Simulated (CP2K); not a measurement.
# HF/STO-3G run of CBr2Cl2 (dibromodichloromethane)

Aim: the energy change on altering one bond length of CBr2Cl2 (dibromodichloromethane) at HF/STO-3G, from 2 runs. 

The calculation is run with CP2K 2026.2.

1 further run of the same task is left out (it didn't finish).

**1. The molecule**

CBr2Cl2: 5 atoms, total charge 0, spin state singlet. SMILES: `ClC(Cl)(Br)Br`. The coordinates come from a PBE0-D4/def2-TZVP relaxation.

Bond lengths: Cl1–C2 1.755 Å, C2–Cl3 1.755 Å, C2–Br4 1.940 Å, C2–Br5 1.940 Å. Angles: Cl1–C2–Cl3 109.9°, Cl1–C2–Br4 109.5°, Cl1–C2–Br5 109.5°, Cl3–C2–Br4 109.5°, Cl3–C2–Br5 109.5°, Br4–C2–Br5 109.1°.

**2. A single-point energy at HF/STO-3G**

The input, gas.inp:

```
&FORCE_EVAL
 METHOD QUICKSTEP
 &DFT
  BASIS_SET_FILE_NAME ./sto_3g.basis
  POTENTIAL_FILE_NAME POTENTIAL
  ! Quickstep
  &QS
   METHOD GAPW
   EPS_DEFAULT 1.0E-10
  &END QS
  &MGRID
   CUTOFF 280
   REL_CUTOFF 50
   NGRIDS 4
  &END MGRID
  ! no periodic images
  &POISSON
   PERIODIC NONE
   POISSON_SOLVER MULTIPOLE
  &END POISSON
  &SCF
   SCF_GUESS ATOMIC
   EPS_SCF 1.0E-07
   MAX_SCF 150
   ADDED_MOS 10
   &DIAGONALIZATION
    ALGORITHM STANDARD
   &END DIAGONALIZATION
   &MIXING
    METHOD DIRECT_P_MIXING
    ALPHA 0.4
   &END MIXING
  &END SCF
  &XC
   &XC_FUNCTIONAL NONE
   &END XC_FUNCTIONAL
   &HF
    FRACTION 1
    &SCREENING
     EPS_SCHWARZ 1.0E-10
    &END SCREENING
    &MEMORY
     MAX_MEMORY 1050
    &END MEMORY
   &END HF
  &END XC
  ! extra output
  &PRINT
   &MOMENTS
    PERIODIC F
    REFERENCE COM
    MAX_MOMENT 1
   &END MOMENTS
   &MO ON
    ENERGIES T
    OCCUPATION_NUMBERS T
    NDIGITS 6
    &EACH
     QS_SCF 0
    &END EACH
    ADD_LAST NUMERIC
   &END MO
   &LOWDIN ON
   &END LOWDIN
   &HIRSHFELD OFF
   &END HIRSHFELD
  &END PRINT
 &END DFT
 &SUBSYS
  &CELL
   ABC 9.8 9.4 9.8
   PERIODIC NONE
  &END CELL
  &COORD
   UNIT bohr
   Cl     1.0882933    -1.7610358     2.6677264
   C     -0.0181414    -0.0279679     0.0648176
   Cl    -2.7153475     1.7009425     0.9238871
   Br    -0.8596364    -2.3273867    -2.6645138
   Br     2.5991293     2.2761751    -1.0699629
  &END COORD
  &TOPOLOGY
   &CENTER_COORDINATES
   &END CENTER_COORDINATES
  &END TOPOLOGY
  &KIND Cl
   BASIS_SET STO-3G
   POTENTIAL ALL
   LEBEDEV_GRID 194
   RADIAL_GRID 100
  &END KIND
  &KIND C
   BASIS_SET STO-3G
   POTENTIAL ALL
   LEBEDEV_GRID 194
   RADIAL_GRID 100
  &END KIND
  &KIND Br
   BASIS_SET STO-3G
   POTENTIAL ALL
   LEBEDEV_GRID 194
   RADIAL_GRID 100
  &END KIND
 &END SUBSYS
&END FORCE_EVAL

&GLOBAL
 PROJECT gas
 RUN_TYPE ENERGY
 PRINT_LEVEL MEDIUM
&END GLOBAL
```

On the command line:

```sh
$ OMP_NUM_THREADS=1 cp2k.psmp -i gas.inp -o gas.out
```

Log:

```text
CP2K| version string:                                       CP2K version 2026.2
[...]
 GLOBAL| Method name                                                        CP2K
[...]
 GLOBAL| Run type                                                         ENERGY
[...]
 *** WARNING in qs_environment.F:2210 :: More added MOs requested than     ***
 *** available. The full set of unoccupied MOs will be used. Use           ***
 *** 'ADDED_MOS -1' to always use all available MOs and to get rid of this ***
[...]
 DFT| Spin restricted Kohn-Sham (RKS) calculation                            RKS
 DFT| Multiplicity                                                             1
[...]
 DFT| Charge                                                                   0
[...]
 QS| Method:                                                                GAPW
[...]
 QS| Density cutoff [a.u.]:                                                140.0
[...]
 QS| Relative density cutoff [a.u.]:                                        25.0
[...]
                             - Atoms:                                          5
[...]
                             - Spherical basis functions:                     59
[...]
 Number of electrons:                                                        110
[...]
     1 P_Mix/Diag. 0.40E+00    1.9     1.20606640     -6035.8527699609 -6.04E+03
[...]
    15 DIIS/Diag.  0.76E-07    0.2     0.00000006     -6035.8672550337 -1.82E-12
  *** SCF run converged in    15 steps ***
[...]
  Overlap energy of the core charge distribution:               0.00000025077394
  Self energy of the core charge distribution:              -1809.06207910447279
  Core Hamiltonian energy:                                  -4613.08889642335362
  Hartree energy:                                             170.20613162308342
  Exchange-correlation energy:                                  0.00000000000000
  Hartree-Fock Exchange energy:                              -241.55239359589837
[...]
                     Mulliken Population Analysis
 #  Atom  Element  Kind  Atomic population                           Net charge
       1     Cl       1         17.070619                             -0.070619
       2     C        2          6.025430                             -0.025430
       3     Cl       1         17.070539                             -0.070539
       4     Br       3         34.916662                              0.083338
       5     Br       3         34.916750                              0.083250
 # Total charge                            110.000000                 -0.000000
[...]
  Dipole moment [Debye]
    X=  0.4101856E+00 Y=  0.9625232E-03 Z= -0.8944187E+00  Total=      0.9839908
 ENERGY| Total FORCE_EVAL ( QS ) energy [hartree]          -6035.867255033746005
[...]
```

It took 5.1 s on 1 thread of Arm Neoverse V2, shared host; peak memory 0.46 GiB.

**3. The distorted shape**

The input, job.inp:

```
&global
  project job
  run_type ENERGY
  print_level MEDIUM
&end global

&force_eval
  method Quickstep
  &dft
    basis_set_file_name ./sto_3g.basis
    potential_file_name POTENTIAL
    charge 0
    multiplicity 1
    &qs
      method GAPW
      eps_default 1.0E-10
    &end qs
    &mgrid
      cutoff 280
      rel_cutoff 50
      ngrids 4
    &end mgrid
    &poisson
      periodic NONE
      poisson_solver MULTIPOLE
    &end poisson
    &scf
      scf_guess ATOMIC
      eps_scf 1.0E-07
      max_scf 150
      added_mos 5
      &diagonalization
        algorithm STANDARD
      &end diagonalization
      &mixing
        method DIRECT_P_MIXING
        alpha 0.4
      &end mixing
    &end scf
    &xc
      &xc_functional NONE
      &end xc_functional
      &hf
        fraction 1
        &screening
          eps_schwarz 1.0E-10
          screen_on_initial_p F
        &end screening
        &interaction_potential
          potential_type COULOMB
        &end interaction_potential
        &memory
          max_memory 1050
        &end memory
      &end hf
    &end xc
    &print
      &moments
        periodic F
        reference COM
        max_moment 1
      &end moments
      &mo ON
        energies T
        occupation_numbers T
        ndigits 6
        &each
          qs_scf 0
        &end each
        add_last NUMERIC
      &end mo
      &lowdin ON
      &end lowdin
      &hirshfeld OFF
      &end hirshfeld
    &end print
  &end dft
  &subsys
    &cell
      abc [angstrom] 10.2 9.8 9.8
      periodic NONE
    &end cell
    &coord
      Cl     0.160430    -1.297663     1.591837
      C     -0.425070    -0.380563     0.214437
      Cl    -1.852370     0.534337     0.669037
      Br    -0.870370    -1.597363    -1.229863
      Br     1.375400     1.204500    -0.566200
    &end coord
    &topology
      &center_coordinates
      &end center_coordinates
    &end topology
    &kind Cl
      basis_set STO-3G
      potential ALL
      lebedev_grid 194
      radial_grid 100
    &end kind
    &kind C
      basis_set STO-3G
      potential ALL
      lebedev_grid 194
      radial_grid 100
    &end kind
    &kind Br
      basis_set STO-3G
      potential ALL
      lebedev_grid 194
      radial_grid 100
    &end kind
  &end subsys
&end force_eval
```

On the command line:

```sh
$ OMP_NUM_THREADS=1 cp2k.psmp job.inp > job.out
```

Log:

```text
CP2K| version string:                                       CP2K version 2026.2
[...]
 GLOBAL| Method name                                                        CP2K
[...]
 GLOBAL| Run type                                                         ENERGY
[...]
 *** WARNING in qs_environment.F:2210 :: More added MOs requested than     ***
 *** available. The full set of unoccupied MOs will be used. Use           ***
 *** 'ADDED_MOS -1' to always use all available MOs and to get rid of this ***
[...]
 DFT| Spin restricted Kohn-Sham (RKS) calculation                            RKS
 DFT| Multiplicity                                                             1
[...]
 DFT| Charge                                                                   0
[...]
 QS| Method:                                                                GAPW
[...]
 QS| Density cutoff [a.u.]:                                                140.0
[...]
 QS| Relative density cutoff [a.u.]:                                        25.0
[...]
                             - Atoms:                                          5
[...]
                             - Spherical basis functions:                     59
[...]
 Number of electrons:                                                        110
[...]
     1 P_Mix/Diag. 0.40E+00    1.9     1.15025020     -6035.5523021052 -6.04E+03
[...]
    20 DIIS/Diag.  0.26E-07    0.2     0.00000004     -6035.7844750623 -1.82E-12
  *** SCF run converged in    20 steps ***
[...]
  Overlap energy of the core charge distribution:               0.00000014766431
  Self energy of the core charge distribution:              -1809.06207910447279
  Core Hamiltonian energy:                                  -4613.29294240444870
  Hartree energy:                                             170.30339131516541
  Exchange-correlation energy:                                  0.00000000000000
  Hartree-Fock Exchange energy:                              -241.43463463489195
[...]
                     Mulliken Population Analysis
 #  Atom  Element  Kind  Atomic population                           Net charge
       1     Cl       1         17.056073                             -0.056073
       2     C        2          5.965342                              0.034658
       3     Cl       1         17.056233                             -0.056233
       4     Br       3         34.897591                              0.102409
       5     Br       3         35.024761                             -0.024761
 # Total charge                            110.000000                  0.000000
[...]
  Dipole moment [Debye]
    X= -0.2087197E+00 Y= -0.5625779E+00 Z= -0.6581030E+00  Total=      0.8905938
 ENERGY| Total FORCE_EVAL ( QS ) energy [hartree]          -6035.784475062280762
[...]
```

It took 6.3 s on 1 thread of Arm Neoverse V2, shared host; peak memory 0.49 GiB.

**4. Outcome**

At HF/STO-3G:

| quantity | value |
| --- | --- |
| first shape: total energy | -6035.86726 Eh |
| first shape: dipole moment | 0.98 D |
| first shape: HOMO energy | -9.40 eV |
| first shape: LUMO energy | 5.95 eV |
| first shape: HOMO–LUMO gap | 15.34 eV |
| distorted shape: total energy | -6035.78448 Eh |
| distorted shape: dipole moment | 0.89 D |
| distorted shape: HOMO energy | -8.72 eV |
| distorted shape: LUMO energy | 1.68 eV |
| distorted shape: HOMO–LUMO gap | 10.40 eV |
| energy change with the C2–Br5 bond stretched from 1.940 to 2.523 Å | 2.253 eV |

With the C2–Br5 bond stretched from 1.940 to 2.523 Å the energy rises by 2.25 eV (217 kJ/mol). The first shape isn't relaxed at this level, so the change isn't measured from a minimum. The minimal basis adds a large error of its own.
